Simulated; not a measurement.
**64-atom supercell of rocksalt PbTe with displaced atoms, uniaxial strain +0.7 %**

Wanted: forces and gap of one displaced snapshot at several levels (PBE and r²SCAN).

Program: an electronic-structure code, PAW, plane waves. These are calculated values, not measurements.

## 1. The starting cell

64 atoms (32 Te, 32 Pb); a = 12.880 Å, b = 12.880 Å, c = 12.970 Å, α = 90.00°, β = 90.00°, γ = 90.00°. All atoms were shaken off their sites by about 0.06 Å along each axis.

Plan of the steps: (2) PBE single point at the single k point (¼, ¼, ¼), on 1 × NVIDIA H100 80GB HBM3 with 4 threads of AMD EPYC 7R13; (3) r²SCAN single point at the single k point (¼, ¼, ¼), on 1 × NVIDIA H100 80GB HBM3 with 4 threads of AMD EPYC 7R13.

## 2. Single point with PBE

in.yaml

```yaml
crystal:
  lattice:
    - [12.880000, 0.000000, 0.000000]
    - [0.000000, 12.880000, 0.000000]
    - [0.000000, 0.000000, 12.970160]
  atoms:
    - { symbol: Te, position: [0.256477, 0.999746, 0.988615] }
    - { symbol: Te, position: [0.241877, 0.003590, 0.503109] }
    - { symbol: Te, position: [0.247982, 0.506929, 0.005897] }
    - { symbol: Te, position: [0.256011, 0.501799, 0.495377] }
    - { symbol: Te, position: [0.755325, 0.992470, 0.004186] }
    - { symbol: Te, position: [0.751890, 0.000681, 0.495493] }
    - { symbol: Te, position: [0.742938, 0.507166, 0.994103] }
    - { symbol: Te, position: [0.753868, 0.502366, 0.502641] }
    - { symbol: Te, position: [0.996608, 0.246716, 0.000455] }
    - { symbol: Te, position: [0.997614, 0.254253, 0.501045] }
    - { symbol: Te, position: [0.003215, 0.752313, 0.996347] }
    - { symbol: Te, position: [0.996351, 0.746946, 0.494758] }
    - { symbol: Te, position: [0.504142, 0.253623, 0.995564] }
    - { symbol: Te, position: [0.498530, 0.250087, 0.497657] }
    - { symbol: Te, position: [0.500591, 0.750023, 0.002898] }
    - { symbol: Te, position: [0.496980, 0.755605, 0.494895] }
    - { symbol: Te, position: [0.000396, 0.998912, 0.249939] }
    - { symbol: Te, position: [0.005630, 0.998370, 0.748914] }
    - { symbol: Te, position: [0.001469, 0.503852, 0.251694] }
    - { symbol: Te, position: [0.002809, 0.503819, 0.748801] }
    - { symbol: Te, position: [0.498480, 0.995869, 0.252385] }
    - { symbol: Te, position: [0.495577, 0.001602, 0.745193] }
    - { symbol: Te, position: [0.496296, 0.505818, 0.253811] }
    - { symbol: Te, position: [0.493093, 0.500043, 0.742185] }
    - { symbol: Te, position: [0.249971, 0.240489, 0.249710] }
    - { symbol: Te, position: [0.251887, 0.243570, 0.746790] }
    - { symbol: Te, position: [0.254642, 0.751169, 0.252916] }
    - { symbol: Te, position: [0.254090, 0.746695, 0.755451] }
    - { symbol: Te, position: [0.748043, 0.253118, 0.248092] }
    - { symbol: Te, position: [0.753547, 0.255499, 0.744415] }
    - { symbol: Te, position: [0.742200, 0.748746, 0.249832] }
    - { symbol: Te, position: [0.752950, 0.747381, 0.750485] }
    - { symbol: Pb, position: [0.987496, 0.001350, 0.995215] }
    - { symbol: Pb, position: [0.006731, 0.998484, 0.501743] }
    - { symbol: Pb, position: [0.000375, 0.498995, 0.001136] }
    - { symbol: Pb, position: [0.994850, 0.497088, 0.494128] }
    - { symbol: Pb, position: [0.498168, 0.001587, 0.997063] }
    - { symbol: Pb, position: [0.501888, 0.995749, 0.497520] }
    - { symbol: Pb, position: [0.492959, 0.498497, 0.004487] }
    - { symbol: Pb, position: [0.500252, 0.493247, 0.494854] }
    - { symbol: Pb, position: [0.251315, 0.256722, 0.996878] }
    - { symbol: Pb, position: [0.251995, 0.250519, 0.499419] }
    - { symbol: Pb, position: [0.249593, 0.749384, 0.997274] }
    - { symbol: Pb, position: [0.252486, 0.753364, 0.500082] }
    - { symbol: Pb, position: [0.748534, 0.242184, 0.999546] }
    - { symbol: Pb, position: [0.747463, 0.246650, 0.505033] }
    - { symbol: Pb, position: [0.746166, 0.750328, 0.995988] }
    - { symbol: Pb, position: [0.744084, 0.753574, 0.505316] }
    - { symbol: Pb, position: [0.247159, 0.999743, 0.253823] }
    - { symbol: Pb, position: [0.244476, 0.000612, 0.754610] }
    - { symbol: Pb, position: [0.251206, 0.496270, 0.255466] }
    - { symbol: Pb, position: [0.244805, 0.498048, 0.744538] }
    - { symbol: Pb, position: [0.742483, 0.998852, 0.247457] }
    - { symbol: Pb, position: [0.760139, 0.993319, 0.747754] }
    - { symbol: Pb, position: [0.756062, 0.502537, 0.252448] }
    - { symbol: Pb, position: [0.748561, 0.489341, 0.752588] }
    - { symbol: Pb, position: [0.999707, 0.250797, 0.246781] }
    - { symbol: Pb, position: [0.009104, 0.254149, 0.750761] }
    - { symbol: Pb, position: [0.996578, 0.747123, 0.251251] }
    - { symbol: Pb, position: [0.001341, 0.742982, 0.746823] }
    - { symbol: Pb, position: [0.505079, 0.248575, 0.248932] }
    - { symbol: Pb, position: [0.508814, 0.249229, 0.749492] }
    - { symbol: Pb, position: [0.501904, 0.749922, 0.249596] }
    - { symbol: Pb, position: [0.497463, 0.746194, 0.750698] }
  symmetry: { detect: false }
kpoints:
  mp_grid: { grid: [1, 1, 1], shift: [0.25, 0.25, 0.25] }
hamiltonian:
  xc: pbe
scf:
  occupations: { method: fermi_dirac, width: 0.01 }
output:
  forces: true
  eigenvalues: true
  populations: true
  eigenstates: { kpoints: [[0.25, 0.25, 0.25]], e_range: [-6.0, 6.0], localisation: true }
  write_density: true
  write_potential: true
  elf: true
  volumetric_format: npy
```

Command:

```console
$ dft run in.yaml --threads 4 --pin off --max-ram 42750MiB --runs-dir r --events-out ev --progress --plain --backend cuda --devices 0, --max-vram 37GiB
```

The program printed:

```text
Pseudopotentials: kind: paw
Functional definition: PBE
  parameter kappa = 0.804
  parameter beta = 0.06672455060314922
  exchange = pbe_x(kappa = kappa, mu = beta*pi^2/3)
  correlation = pbe_c(beta = beta)
Crystal: 64 atoms, lattice volume = 2151.677 Å³
Basis set: ecut = 420 eV, 42099 PW (Γ), exchange–correlation on 180×180×180 points (8 copies of the dense FFT grid, shifted against one another)
Bands: 576, of which v1, the nominal top of the filled ones, is band 480 counted from 1 (479 counted from 0)
Symmetry: 1 space group operations
k-points: 1
Non-local potential: Te, projectors of the file, l = 0: 2, l = 1: 2, l = 2: 2, l = 3: 2
Non-local potential: Pb, projectors of the file, l = 0: 2, l = 1: 2, l = 2: 2, l = 3: 2
PAW form: soft (Blöchl's): semilocal exchange-correlation on the pseudo side does not see the compensation charge
PAW one-centre angular grid: Te, 590 points (default); XC on 64 Gauss nodes
PAW one-centre angular grid: Pb, 590 points (default); XC on 64 Gauss nodes
Initial density: superposition of atomic densities (neutral atoms: chi_scale 0, normalization atom), corrected by the library's trained network
Initial wavefunctions: pseudopotential atomic-orbital guess
Functional: x = pbe(κ = 0.804, μ = 0.2195149727645171), c = pbe(β = 0.06672455060314922)
SCF iter   1: F=—  HF=-604388.440591 eV  |F-HF|=—  |Δ(HF+E_count)|=         —  Δρ=6.55e-4  dr2=1.56e-2  ethr=1.77e-3  ⟨swp⟩=6.0  Hψ=2135  notcnv=0  defer=50
preconditioner: auto → Resta (q_TF=auto, 2.385 Å⁻¹)  ε∞=3.1  [insulator: Δε(μ)=1.297 eV  Ē_g=14.035 eV  σ=0.010 eV  W_gap=1.00  n_scr=468 (ndim 8)  ℏωp=20.3 eV  f_vac=0.014  D(μ)=0.00/eV (n_scr^D=0)  ε∞_Penn≈3.1]
SCF iter   2: F=—  HF=-604388.389856 eV  |F-HF|=—  |Δ(HF+E_count)|=   5.07e-2  Δρ=4.56e-4  dr2=4.58e-3  ethr=1.63e-6  ⟨swp⟩=3.0  Hψ=1247  notcnv=0  defer=92
SCF iter   3: F=—  HF=-604388.395263 eV  |F-HF|=—  |Δ(HF+E_count)|=   5.41e-3  Δρ=1.89e-4  dr2=9.39e-4  ethr=4.77e-7  ⟨swp⟩=3.0  Hψ=770  notcnv=0  defer=92
SCF iter   4: F=—  HF=-604388.390781 eV  |F-HF|=—  |Δ(HF+E_count)|=   4.48e-3  Δρ=5.52e-5  dr2=1.08e-4  ethr=9.78e-8  ⟨swp⟩=2.0  Hψ=791  notcnv=0  defer=92
SCF iter   5: F=—  HF=-604388.397375 eV  |F-HF|=—  |Δ(HF+E_count)|=   6.59e-3  Δρ=2.54e-5  dr2=5.14e-5  ethr=1.13e-8  ⟨swp⟩=2.0  Hψ=804  notcnv=0  defer=92
SCF iter   6: F=—  HF=-604388.397409 eV  |F-HF|=—  |Δ(HF+E_count)|=   3.44e-5  Δρ=1.24e-5  dr2=3.35e-6  ethr=5.36e-9  ⟨swp⟩=2.0  Hψ=592  notcnv=0  defer=92
SCF iter   7: F=—  HF=-604388.397409 eV  |F-HF|=—  |Δ(HF+E_count)|=   2.12e-7  Δρ=2.17e-6  dr2=2.75e-7  ethr=3.49e-10  ⟨swp⟩=2.0  Hψ=964  notcnv=0  defer=92
SCF iter   8: F=-604388.397410 eV  HF=-604388.397410 eV  |F-HF|=4.32e-8  |Δ(HF+E_count)|=   7.36e-8  Δρ=1.15e-6  dr2=6.75e-8  ethr=1.04e-11  ⟨swp⟩=20.0  Hψ=6437  notcnv=0
SCF 1 converged in 8 iterations: F = -604388.397410 eV  dr2 = 6.75e-8
NSCF: frozen V_eff on 1 k-points
SCF converged after 8 iterations
Free energy (F): -604388.397410 eV
Harris-Foulkes:  -604388.397410 eV  (|F-HF|=4.32e-8)
Internal energy: -604388.397410 eV  (E = F + TS)
E sigma→0 (E₀):  -604388.397410 eV
Fermi energy:    9.280380 eV
--- Per-component energies (eV) ---
  E_band       = -10088.479937
  E_kinetic    = 14996.971585
  E_local      = -76401.585363  (includes V_loc(G=0)·N_el)
  E_nonlocal   = 1274.249507
  E_hartree    = 40215.168860
  E_xc         = -11061.491699
  E_vxc        = -7592.282364  (∫ρ·V_xc dr)
  E_paw        = -482130.455548  (= ΣΔE_a)
  E_vpaw       = -22796.194804  (= ΣTr[D̂ρ^β])
  E_aug_tail   = -0.004394  (compensation charges beyond the density's cutoff)
  E_ewald      = -91281.250358
  E_smearing   = -0.000000  (= −TS)
  E_closure    = -0.000000  (closes the sum)
  Σ components = -604388.397410   (vs F -604388.397410, Δ=0.00e0)
--- Forces (eV/Å), atoms counted from 1 ---
  atom   1  Te    -0.21290325     0.18739355     0.68289432
  atom   2  Te     0.58288770    -0.10884040    -0.23667726
  atom   3  Te    -0.09966922    -0.32665134    -0.27354647
  atom   4  Te    -0.26206075     0.01379323     0.33976405
  atom   5  Te    -0.48052744     0.43774334    -0.29374833
  atom   6  Te    -0.11951039     0.01825431     0.21664969
  atom   7  Te     0.23193449    -0.42398314     0.32910549
  atom   8  Te    -0.19831668    -0.03790440    -0.17896840
  atom   9  Te     0.22192903     0.26881568    -0.06828045
  atom  10  Te     0.08338824    -0.26859425    -0.05097426
  atom  11  Te    -0.14345746    -0.12415826     0.06532562
  atom  12  Te     0.10383806     0.20291823     0.19690230
  atom  13  Te    -0.23770400    -0.13866755     0.11898931
  atom  14  Te     0.04431887    -0.03394733    -0.02104532
  atom  15  Te     0.00731624     0.09306747    -0.20947380
  atom  16  Te     0.07460103    -0.32675051     0.29516676
  atom  17  Te    -0.12705525     0.09752802    -0.04541538
  atom  18  Te    -0.36743939     0.10886855     0.00499047
  atom  19  Te    -0.03077742    -0.22787069    -0.19831397
  atom  20  Te    -0.28133649    -0.29216693     0.04377353
  atom  21  Te    -0.04575199     0.32870728    -0.23283785
  atom  22  Te     0.33014695    -0.07777864     0.16780376
  atom  23  Te     0.23087333    -0.36124933    -0.32913424
  atom  24  Te     0.29138465    -0.01109351     0.31401536
  atom  25  Te     0.01608537     0.49055353    -0.11686512
  atom  26  Te     0.12301380     0.33431862     0.07661300
  atom  27  Te    -0.34658934    -0.20162307    -0.05444057
  atom  28  Te    -0.15688032     0.03418960    -0.28362163
  atom  29  Te     0.13001816    -0.10878682    -0.01847038
  atom  30  Te     0.06210819    -0.57891542     0.29039105
  atom  31  Te     0.47954480     0.13057256     0.02611747
  atom  32  Te    -0.04700915     0.10883221    -0.03850220
  atom  33  Pb     0.69853316    -0.17280474     0.20121765
  atom  34  Pb    -0.41606580     0.00373683    -0.19705409
  atom  35  Pb    -0.21930738     0.08095547    -0.07653216
  atom  36  Pb     0.21277994     0.08902456     0.19038320
  atom  37  Pb    -0.06857801    -0.11589502    -0.07364778
  atom  38  Pb    -0.04035876     0.16615749     0.12045085
  atom  39  Pb     0.17851386     0.13691634    -0.15623011
  atom  40  Pb     0.08669476     0.18372126     0.19347648
  atom  41  Pb    -0.04107718    -0.21813949     0.10033360
  atom  42  Pb    -0.13523932     0.05571697    -0.04723867
  atom  43  Pb    -0.02051961     0.23071183     0.21455547
  atom  44  Pb    -0.20561472    -0.05978459    -0.01331144
  atom  45  Pb     0.06969979     0.22583487     0.03985395
  atom  46  Pb     0.09770396     0.11415877    -0.28659339
  atom  47  Pb     0.09842035    -0.23971076     0.12690374
  atom  48  Pb     0.14884476    -0.13899734    -0.16592296
  atom  49  Pb    -0.07336544    -0.20920487    -0.13347855
  atom  50  Pb     0.40047851    -0.19605815    -0.22762003
  atom  51  Pb     0.01042228     0.07752026    -0.18597631
  atom  52  Pb     0.21157815    -0.02939963     0.10768233
  atom  53  Pb     0.26545451     0.01955273     0.15422619
  atom  54  Pb    -0.36185975     0.04050490    -0.04960243
  atom  55  Pb    -0.23883120    -0.06324591    -0.07085800
  atom  56  Pb    -0.10373464     0.48506026    -0.08322677
  atom  57  Pb     0.04805449    -0.15812751     0.15763524
  atom  58  Pb    -0.12680208    -0.14065559    -0.07048310
  atom  59  Pb     0.10313500     0.25775964    -0.15976168
  atom  60  Pb    -0.00214124     0.26957217     0.01695043
  atom  61  Pb    -0.17744184     0.03856064    -0.00158792
  atom  62  Pb    -0.17750998    -0.02666426    -0.06454386
  atom  63  Pb    -0.21827503    -0.01441530    -0.04626098
  atom  64  Pb     0.14001070     0.10107279    -0.03192151
  max |Σ_I F_I| component: 9.17e-6 eV/Å
--- Band table (eV) ---
  k-point 0: bands = [... 468 lower levels ..., "8.0309", "8.0497", "8.0676", "8.0881", "8.1108", "8.3045", "8.3593", "8.3713", "8.4976", "8.5927", "8.6087", "8.6300", "9.9294", "10.0228", "10.0258", "10.0523", "10.3155", "10.3257", "10.3410", "10.3493", "10.3634", "10.3758", "10.3871", "10.3965", ... 84 higher levels ...]
--- Löwdin populations: 64 sites ---
  site symbol       q [e]
     0     Te     16.1828
     1     Te     16.1541
     2     Te     16.1622
     3     Te     16.1617
     4     Te     16.1281
     5     Te     16.1609
     6     Te     16.1889
     7     Te     16.1718
     8     Te     16.1621
     9     Te     16.1814
    10     Te     16.1870
    11     Te     16.1808
    12     Te     16.1539
    13     Te     16.1549
    14     Te     16.1662
    15     Te     16.1570
    16     Te     16.1921
    17     Te     16.1504
    18     Te     16.1389
    19     Te     16.1514
    20     Te     16.1604
    21     Te     16.1993
    22     Te     16.1600
    23     Te     16.1877
    24     Te     16.1758
    25     Te     16.1554
    26     Te     16.1895
    27     Te     16.1614
    28     Te     16.1725
    29     Te     16.1411
    30     Te     16.1714
    31     Te     16.1589
    32     Pb     13.7826
    33     Pb     13.7808
    34     Pb     13.7684
    35     Pb     13.7843
    36     Pb     13.7754
    37     Pb     13.7819
    38     Pb     13.7733
    39     Pb     13.7847
    40     Pb     13.7632
    41     Pb     13.7775
    42     Pb     13.7829
    43     Pb     13.7737
    44     Pb     13.7704
    45     Pb     13.7776
    46     Pb     13.7844
    47     Pb     13.7748
    48     Pb     13.7754
    49     Pb     13.7956
    50     Pb     13.7807
    51     Pb     13.7743
    52     Pb     13.7765
    53     Pb     13.7671
    54     Pb     13.7716
    55     Pb     13.7833
    56     Pb     13.7704
    57     Pb     13.7750
    58     Pb     13.7742
    59     Pb     13.7776
    60     Pb     13.7706
    61     Pb     13.7752
    62     Pb     13.7945
    63     Pb     13.7725
  spilling = 0.001885 (of n_electrons = 960.000000)
```

Wall time 14 s (1 × NVIDIA H100 80GB HBM3 with 4 threads of AMD EPYC 7R13, shared host); peak host memory 2.6 GiB.

Top filled level 8.630 eV, lowest empty level 9.929 eV: 1.30 eV apart at the single k point (¼, ¼, ¼).

Frontier states and how far they spread:

| level (eV) | spin | filling | atoms sharing it | main element | its share | largest atom |
| --- | --- | --- | --- | --- | --- | --- |
| -0.13 | both | 2.00 | 50.3 | Te | 0.67 | – |
| -0.04 | both | 2.00 | 42.2 | Te | 0.74 | – |
| -0.02 | both | 2.00 | 40.9 | Te | 0.74 | – |
| 0.00 | both | 2.00 | 42.3 | Te | 0.74 | – |
| 1.30 | both | 0.00 | 60.0 | Pb | 0.59 | – |
| 1.39 | both | 0.00 | 49.5 | Pb | 0.69 | – |
| 1.40 | both | 0.00 | 50.6 | Pb | 0.69 | – |
| 1.42 | both | 0.00 | 53.4 | Pb | 0.69 | – |

Root-mean-square force by element: Te 0.42, Pb 0.31 eV/Å; the largest is 0.75 eV/Å.

Density in a lattice plane of the grid's cell (edges 12.88 and 12.97 Å, at 0.001 of the third edge), which holds Te and Pb.

Values in e/Å³, 12 rows by 12 columns:
```
 0.64  0.09  0.17  0.77  0.24  0.13  0.61  0.11  0.12  0.43  0.16  0.18
 0.49  0.17  0.14  0.61  0.11  0.15  0.43  0.12  0.08  0.41  0.13  0.14
16.39  0.63  0.66  9.22  0.39  0.59 16.36  0.44  0.31  8.64  0.80  0.45
 0.52  0.18  0.12  0.40  0.09  0.19  0.58  0.15  0.09  0.51  0.14  0.14
 0.58  0.15  0.20  0.55  0.13  0.10  0.48  0.11  0.13  0.44  0.15  0.10
 9.86  0.78  0.66 15.99  0.39  0.49  9.98  0.59  0.49 16.55  0.54  0.41
 0.48  0.13  0.18  0.46  0.12  0.11  0.60  0.13  0.17  0.59  0.17  0.09
 0.51  0.16  0.13  0.57  0.11  0.17  0.55  0.16  0.12  0.43  0.09  0.15
16.74  0.53  0.57  9.36  0.44  0.54 16.44  0.50  0.72  9.14  0.35  0.50
 0.50  0.15  0.10  0.39  0.09  0.15  0.46  0.14  0.14  0.54  0.10  0.15
 0.41  0.07  0.10  0.34  0.13  0.11  0.46  0.10  0.15  0.57  0.19  0.14
 9.12  0.31  0.39 15.07  0.62  0.60 10.12  0.51  0.42 15.63  0.61  1.04
```
Columns run along the first of these edges and rows up along the second, over one cell in 12 and 12 even steps from the bottom left corner. Atoms in the plane (fractional): Te at (0.26, 0.99), Te at (0.24, 0.50), Te at (0.76, 0.00), Te at (0.75, 0.50), Te at (0.00, 0.25), Te at (0.01, 0.75), Te at (0.50, 0.25), Te at (0.50, 0.75), Pb at (0.99, 1.00), Pb at (0.01, 0.50), Pb at (0.50, 1.00), Pb at (0.50, 0.50), Pb at (0.25, 0.25), Pb at (0.24, 0.75), Pb at (0.74, 0.25), Pb at (0.76, 0.75).

ELF in the same plane.

Ten even steps from ' ' (0.00) to '@' (0.68):
```
--**==--@@**::==%%**==++--**==--@@##++**@@==++==
==--....**@@%%%%##::::--==--::..==%%@@%%++..::==
@@%%++..::--==--::..++%%@@%%++....------::..==%%
==**@@====++--++====@@**++##@@====**==++++--@@##
  ..%%++++..  --==**%%..  --@@++====  ..++==%%--
==**%%====**++**==++@@**--**@@====**==++++--@@##
@@@@++....--==--....##@@@@@@**....--==--::..++%%
==--::::**@@@@%%++....--==--....++%%%%%%++....--
--++==++%%++--##@@--==**==**====@@##++##@@====**
  ..++**##..  ==@@==++::  ::++++%%::  ::%%++++--
==++==++@@**++##@@--==**--++====@@**--**@@====**
==--::..**%%@@%%==..::--==--::..**%%@@@@**....--
@@@@++..::--==--....**@@@@@@++....--==--....**@@
==**@@====++--**====@@**--**@@====++==**====@@**
  ::%%++++::  --++++%%::  ::%%++++..  --==++%%::
==**@@====**++**====@@##==##@@====++--**====@@**
@@@@**....--==--....++@@@@%%++..::--==--....++@@
==--..  --##%%##++....--==--....++%%@@@@**::::--
++**==--@@%%**##@@====**==**==--@@##--++@@++==++
  ==++==@@==....%%**++::  ::++==@@--  ..%%++++  
```
Columns run along the first of these edges and rows up along the second, over one cell in 24 and 20 even steps from the bottom left corner. Atoms in the plane (fractional): Te at (0.26, 0.99), Te at (0.24, 0.50), Te at (0.76, 0.00), Te at (0.75, 0.50), Te at (0.00, 0.25), Te at (0.01, 0.75), Te at (0.50, 0.25), Te at (0.50, 0.75), Pb at (0.99, 1.00), Pb at (0.01, 0.50), Pb at (0.50, 1.00), Pb at (0.50, 0.50), Pb at (0.25, 0.25), Pb at (0.24, 0.75), Pb at (0.74, 0.25), Pb at (0.76, 0.75).

Both are smooth fields of the valence electrons: close to the nuclei they are not physical.

Maxima of ELF outside the ion cores: 0.70 beside Te, off the lines to its neighbours, 1.3 Å from Te; 0.67 on the Te–Pb line, 1.3 Å from Te.

[end of part 1 of 2]
